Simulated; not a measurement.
**CBF2NO (SMILES O=C=NB(F)F): CCSDT/ANO-RCC-MB (sfX2C)**

What is the vertical ionisation energy of CBF2NO at CCSDT/ANO-RCC-MB (sfX2C)? 

The results are computed with an electronic-structure code.

**1. The system as given**

The species is CBF2NO (6 atoms), typed as a singlet with charge 0. As SMILES, `O=C=NB(F)F`. Geometry: relaxed at PBE0-D4/def2-TZVP.

Bond lengths: O1–C2 1.157 Å, C2–N3 1.203 Å, N3–B4 1.415 Å, B4–F5 1.314 Å, B4–F6 1.319 Å. Angles: O1–C2–N3 175.3°, C2–N3–B4 143.9°, N3–B4–F5 119.9°, N3–B4–F6 121.8°, F5–B4–F6 118.3°.

**2. Energy and gradient at CCSDT/ANO-RCC-MB (sfX2C)**

File job.yaml:

```yaml
crystal:
  periodic: [false, false, false]
  atoms:
    - symbol: O
      position_ang: [1.072900, -2.030200, 1.224200]
    - symbol: C
      position_ang: [0.602900, -1.239000, 0.523600]
    - symbol: "N"
      position_ang: [0.121500, -0.481700, -0.277900]
    - symbol: B
      position_ang: [-0.413700, 0.817100, -0.445800]
    - symbol: F
      position_ang: [-0.843100, 1.200000, -1.627200]
    - symbol: F
      position_ang: [-0.498300, 1.669900, 0.556800]
basis:
  gaussian:
    orbitals: ANO-RCC-MB.json
output:
  forces: true
correlation:
  method: ccsdt
accuracy: high
```

The basis set ANO-RCC-MB is read from a file made from the Basis Set Exchange's data (not shown).

Started as:

```sh
dft run job.yaml --threads 1 --pin off --max-ram 2610MiB --events-out events.jsonl --progress --plain --runs-dir runs
```

What it wrote, cut to the lines that bear on the results:

```text
Warning: RAYON_NUM_THREADS=1 ignored (pool sized by the plan → 1); use --threads N
Functional definition: HF
  name "HF"
[...]
628 factors; integrals over basis functions are off by at most 3.1e-9 eV
[...]
mean field -10634.40761974 eV, -390.8072717649 hartree, gradient 3.7e-8 eV, S^2 0.000000; 0 other end points of the search recorded, 0 dependent functions left out
6 core orbitals not correlated: weight in the atoms' cores, before any rotation towards them, 1.000 or more for the frozen orbitals, at most 0.000 for the correlated occupied ones
reference -10634.40761974 eV, -390.8072717649 hartree; 16, 16 occupied and 8, 8 virtual orbitals, 628 factors
second order -6.91826319 eV of doubles, -0.00000000 eV of singles
cycle   1  -6.49986532 eV  change    4.2e-1 eV  update   1.7e-1
[...]
cycle  25  -7.60358104 eV  change   -2.2e-9 eV  update   2.2e-9
[...]
Total energy: -10642.01120077 eV, -391.0866982141 hartree
Relativity: scalar
Atom 0 at     1.072900    -2.030200     1.224200 Å, force     6.477174   -10.928100     9.615682 eV/Å
Atom 1 at     0.602900    -1.239000     0.523600 Å, force    -3.323611     5.844585    -4.557938 eV/Å
Atom 2 at     0.121500    -0.481700    -0.277900 Å, force    -1.811944     2.032387    -4.314218 eV/Å
Atom 3 at    -0.413700     0.817100    -0.445800 Å, force     1.146401    -2.865966     0.227107 eV/Å
Atom 4 at    -0.843100     1.200000    -1.627200 Å, force    -2.144271     1.892856    -5.931344 eV/Å
Atom 5 at    -0.498300     1.669900     0.556800 Å, force    -0.343748     4.024238     4.960711 eV/Å
Dipole moment:    -0.031568     0.050199    -0.052014 e Å
```

Run time: 32 s. Hardware: 1 thread of Arm Neoverse V1, shared host; peak memory 0.18 GiB.

**3. The doublet cation**

job.yaml, as its differences from that of step 2:

```diff
@@ -18,4 +18,6 @@
     orbitals: ANO-RCC-MB.json
-output:
-  forces: true
+total_charge: 1
+magnetization:
+  spin_polarized: false
+  initial_magnetization: 1
 correlation:
@@ -23 +25,3 @@
 accuracy: high
+output:
+  forces: true
```

The basis set ANO-RCC-MB is read from a file made from the Basis Set Exchange's data (not shown).

Started as:

```sh
dft run job.yaml --threads 1 --pin off --max-ram 2610MiB --events-out events.jsonl --progress --plain --runs-dir runs
```

What it wrote:

```text
Warning: RAYON_NUM_THREADS=1 ignored (pool sized by the plan → 1); use --threads N
[... 27 lines left out ...]
6 core orbitals not correlated: weight in the atoms' cores, before any rotation towards them, 1.000 or more for the frozen orbitals, at most 0.000 for the correlated occupied ones
[... 61 lines left out ...]
Total energy: -10629.01909041 eV, -390.6092469645 hartree
[... 7 lines left out ...]
Dipole moment:     0.317305    -0.732954     0.157367 e Å
```

It took 3.6 min on 1 thread of Arm Neoverse V1, shared host; peak memory 0.72 GiB.

**4. Summary of results**

Level: CCSDT/ANO-RCC-MB (sfX2C), 6 core orbitals frozen.

| quantity | value |
| --- | --- |
| singlet CBF2NO: total energy | -391.08670 Eh |
| singlet CBF2NO: dipole moment (correlated density) | 0.38 D |
| singlet CBF2NO: correlation energy (6 core orbitals frozen) | -279.4 mEh |
| singlet CBF2NO: T1 diagnostic | 0.017 |
| singlet CBF2NO: largest force on an atom | 15.932 eV/Å |
| doublet cation: total energy | -390.60925 Eh |
| doublet cation: correlation energy (6 core orbitals frozen) | -294.2 mEh |
| doublet cation: ⟨S²⟩ | 0.750 |
| doublet cation: T1 diagnostic | 0.035 |
| doublet cation: largest force on an atom | 17.825 eV/Å |
| vertical ionisation energy (to the doublet cation) | 12.992 eV |

In words: Removing an electron at fixed nuclei costs 12.99 eV (300 kcal/mol). The largest force (singlet CBF2NO) is 15.93 eV/Å: the shape isn't a stationary point for this species at this level. Mulliken charges (doublet cation) run from -0.31 on F5 to +1.14 on B4; they depend strongly on the basis.
